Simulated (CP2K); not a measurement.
# CH3BFN (SMILES C#[N+][BH2-]F): MNDO

Aim: the energy difference between two shapes of CH3BFN at MNDO, from 2 runs. 

Program for the calculation: CP2K 2026.2.

### Step 1. The molecule

The species is CH3BFN (7 atoms), meant as a singlet with charge 0. As SMILES, `C#[N+][BH2-]F`. Geometry: relaxed at GFN2-xTB.

Bond lengths: C1–N2 1.144 Å, N2–B3 1.502 Å, B3–F4 1.390 Å, C1–H5 1.055 Å, B3–H6 1.193 Å, B3–H7 1.192 Å. Angles: C1–N2–B3 175.1°, N2–B3–F4 105.3°, N2–C1–H5 179.2°, N2–B3–H6 105.1°, N2–B3–H7 105.1°, F4–B3–H6 112.4°, F4–B3–H7 112.5°, H6–B3–H7 115.4°.

### Step 2. Energy and forces at MNDO

The input, molecule.inp:

```
&global
 project molecule
 run_type ENERGY_FORCE
 print_level MEDIUM
&end global
&force_eval
 method Quickstep
 &dft
  &qs
   method MNDO
   eps_default 1.0E-10
   &se
    &coulomb
     cutoff [angstrom] 50
     rc_range [angstrom] 0
    &end coulomb
    &exchange
     cutoff [angstrom] 50
     rc_range [angstrom] 0
    &end exchange
   &end se
  &end qs
  &poisson
   periodic NONE
   poisson_solver ANALYTIC
  &end poisson
  &scf
   scf_guess ATOMIC
   eps_scf 1.0E-07
   max_scf 40
   &ot
    minimizer DIIS
    preconditioner FULL_ALL
   &end ot
   &outer_scf
    eps_scf 1.0E-07
    max_scf 5
   &end outer_scf
  &end scf
  &print
   &moments
    periodic F
    reference COM
    max_moment 1
   &end moments
   &mo_cubes
    nlumo 3
    nhomo -1
    write_cube F
   &end mo_cubes
   &hirshfeld OFF
   &end hirshfeld
  &end print
 &end dft
 &subsys
  &cell
   abc 15.8 15 14.6
   periodic NONE
  &end cell
  &coord
   UNIT bohr
   C     -2.4414128     1.5061495    -1.2831051
   N     -0.6920933     0.6026148    -0.3916646
   B      1.4897845    -0.7962928     0.7643564
   F      0.7409049    -3.3138804     0.8280213
   H     -4.0411604     2.3656914    -2.1062887
   H      1.7245263     0.0838283     2.8261799
   H      3.2194697    -0.4481108    -0.6374802
  &end coord
  &topology
   &center_coordinates
   &end center_coordinates
  &end topology
 &end subsys
 &print
  &forces ON
  &end forces
 &end print
&end force_eval
```

Run with:

```console
$ OMP_NUM_THREADS=1 cp2k.psmp -i molecule.inp -o molecule.out
```

The log of the run, shortened:

```text
CP2K| version string:                                       CP2K version 2026.2
[...]
 GLOBAL| Method name                                                        CP2K
[...]
 GLOBAL| Run type                                                   ENERGY_FORCE
[...]
                             - Atoms:                                          7
[...]
                             - Spherical basis functions:                     19
[...]
 Number of electrons:                                                         22
[...]
     1 OT DIIS     0.15E+00    0.0     0.48274722       -28.8805410316 -2.89E+01
[...]
     7 OT DIIS     0.15E+00    0.0     0.00000003       -34.0948000632 -8.31E-13
  *** SCF run converged in     7 steps ***
  Core-core repulsion energy [eV]:                           1230.83060395377629
  Core Hamiltonian energy [eV]:                             -1510.64364005687958
  Two-electron integral energy [eV]:                        -1295.90731186102244
  Electronic energy [eV]:                                   -2158.59729598739113
  Total energy [eV]:                                         -927.76669203361473
  Atomic reference energy [eV]:                               925.57772606060837
  Heat of formation [kcal/mol]:                               -50.47875852233502
[...]
 SE_DIPOLE| Moment [Debye]          4.92764262      -4.56934426       2.82722909
 SE_DIPOLE| Derivative [a.u.]       0.00000000       0.00000000       0.00000000
 *** WARNING in qs_scf_post_se.F:140 :: Printing of MO cube files not ***
 *** implemented for Semi-Empirical method.                           ***
 ENERGY| Total FORCE_EVAL ( QS ) energy [hartree]            -34.094800063249288
 FORCES| Atomic forces [hartree/bohr]
 FORCES|   Atom     x               y               z               |f|
 FORCES|      1 -2.93138074E-02  1.80735335E-02 -1.55230214E-02   3.77745432E-02
 FORCES|      2 -4.56874150E-03  3.49424343E-03 -2.47506551E-03   6.26171584E-03
 FORCES|      3  1.95416089E-02 -5.47494792E-02  1.69927310E-02   6.05651125E-02
 FORCES|      4  1.02306869E-02  2.57546712E-02  4.43485644E-04   2.77158208E-02
 FORCES|      5 -1.94173152E-03  1.75577663E-03 -1.04146341E-03   2.81739577E-03
 FORCES|      6  2.90955011E-03  2.85142229E-03  1.00752478E-03   4.19656968E-03
 FORCES|      7  3.14243453E-03  2.81983209E-03  5.95808992E-04   4.26395780E-03
 FORCES| Sum    -4.16333634E-16  3.88578059E-16  1.66533454E-16
 FORCES| Total atomic force                                       5.93346437E-16
[...]
```

Wall time 0.85 s (1 thread of Arm Neoverse N1, shared host); peak memory 0.14 GiB.

### Step 3. The distorted shape at the same level

The input, run.inp:

```
&GLOBAL
  PROJECT_NAME run
  RUN_TYPE ENERGY_FORCE
  PRINT_LEVEL MEDIUM
&END GLOBAL
&FORCE_EVAL
  METHOD QUICKSTEP
  &DFT
    &QS
      METHOD MNDO
      EPS_DEFAULT 1.0E-10
      &SE
        &COULOMB
          CUTOFF [angstrom] 50
          RC_RANGE [angstrom] 0
        &END COULOMB
        &EXCHANGE
          CUTOFF [angstrom] 50
          RC_RANGE [angstrom] 0
        &END EXCHANGE
      &END SE
    &END QS
    &POISSON
      PERIODIC NONE
      POISSON_SOLVER ANALYTIC
    &END POISSON
    &SCF
      SCF_GUESS ATOMIC
      EPS_SCF 1.0E-07
      MAX_SCF 40
      &OT
        MINIMIZER DIIS
        PRECONDITIONER FULL_ALL
      &END OT
      &OUTER_SCF
        EPS_SCF 1.0E-07
        MAX_SCF 5
      &END OUTER_SCF
    &END SCF
    &PRINT
      &MOMENTS
        PERIODIC F
        REFERENCE COM
        MAX_MOMENT 1
      &END MOMENTS
      &MO_CUBES
        NLUMO 3
        NHOMO -1
        WRITE_CUBE F
      &END MO_CUBES
      &HIRSHFELD OFF
      &END HIRSHFELD
    &END PRINT
  &END DFT
  &SUBSYS
    &CELL
      ABC 16 14.9 14.6
      PERIODIC NONE
    &END CELL
    &COORD
      UNIT bohr
      C     -2.4490397     1.4336124    -1.1065934
      N     -0.6661606     0.5277646    -0.2816561
      B      1.2600883    -0.8723505     0.7034430
      F      0.7009712    -3.1754523     0.9065470
      H     -4.1479829     2.3973500    -2.1994995
      H      1.6938125     0.1343690     2.6193135
      H      3.3288130    -0.3948526    -0.7999589
    &END COORD
    &TOPOLOGY
      &CENTER_COORDINATES
      &END CENTER_COORDINATES
    &END TOPOLOGY
  &END SUBSYS
  &PRINT
    &FORCES ON
    &END FORCES
  &END PRINT
&END FORCE_EVAL
```

Run with:

```console
$ OMP_NUM_THREADS=1 cp2k.psmp -i run.inp -o run.out
```

The log of the run, shortened:

```text
CP2K| version string:                                       CP2K version 2026.2
[...]
 GLOBAL| Method name                                                        CP2K
[...]
 GLOBAL| Run type                                                   ENERGY_FORCE
[...]
                             - Atoms:                                          7
[...]
                             - Spherical basis functions:                     19
[...]
 Number of electrons:                                                         22
[...]
     1 OT DIIS     0.15E+00    0.0     0.47532171       -28.8585540462 -2.89E+01
[...]
     7 OT DIIS     0.15E+00    0.0     0.00000004       -34.0313798197 -1.12E-12
  *** SCF run converged in     7 steps ***
  Core-core repulsion energy [eV]:                           1266.13856541383416
  Core Hamiltonian energy [eV]:                             -1507.11590263020298
  Two-electron integral energy [eV]:                        -1370.12720445300624
  Electronic energy [eV]:                                   -2192.17950485670644
  Total energy [eV]:                                         -926.04093944287217
  Atomic reference energy [eV]:                               925.57772606060837
  Heat of formation [kcal/mol]:                               -10.68195520440095
[...]
 SE_DIPOLE| Moment [Debye]          5.35236243      -4.05676338       2.80555701
 SE_DIPOLE| Derivative [a.u.]       0.00000000       0.00000000       0.00000000
[...]
 ENERGY| Total FORCE_EVAL ( QS ) energy [hartree]            -34.031379819727761
 FORCES| Atomic forces [hartree/bohr]
 FORCES|   Atom     x               y               z               |f|
 FORCES|      1 -9.71228491E-02  6.10078139E-02 -6.73306676E-02   1.32997068E-01
 FORCES|      2 -9.26054680E-02  6.35459223E-02 -5.29112377E-02   1.24150940E-01
 FORCES|      3  1.93605585E-01  6.94172125E-02  1.01867201E-02   2.05926300E-01
 FORCES|      4 -3.08961703E-02 -1.61542116E-01  1.02027788E-02   1.64786301E-01
 FORCES|      5  6.13341200E-02 -3.39872896E-02  4.47780998E-02   8.31990886E-02
 FORCES|      6  1.16993427E-02  1.27047652E-02  2.65653971E-02   3.16860537E-02
 FORCES|      7 -4.60145600E-02 -1.11463088E-02  2.85089095E-02   5.52660642E-02
 FORCES| Sum     1.11022302E-16 -4.44089210E-16 -1.38777878E-16
 FORCES| Total atomic force                                       4.78330929E-16
[...]
```

Wall time 0.84 s (1 thread of Arm Neoverse N1, shared host); peak memory 0.14 GiB.

### Step 4. What came out

Level: MNDO.

| quantity | value |
| --- | --- |
| first shape: total energy | -34.09480 Eh |
| first shape: dipole moment | 7.29 D |
| first shape: heat of formation at this unrelaxed shape | -50.5 kcal/mol |
| first shape: largest force on an atom | 3.114 eV/Å |
| distorted shape: total energy | -34.03138 Eh |
| distorted shape: dipole moment | 7.28 D |
| distorted shape: heat of formation at this unrelaxed shape | -10.7 kcal/mol |
| distorted shape: largest force on an atom | 10.589 eV/Å |
| energy change with the atoms displaced | 1.726 eV |

In words: With the atoms displaced the energy rises by 1.73 eV (40 kcal/mol). The first shape isn't relaxed at this level, so the change isn't measured from a minimum. The largest force (first shape) is 3.11 eV/Å: the shape isn't a stationary point for this species at this level.
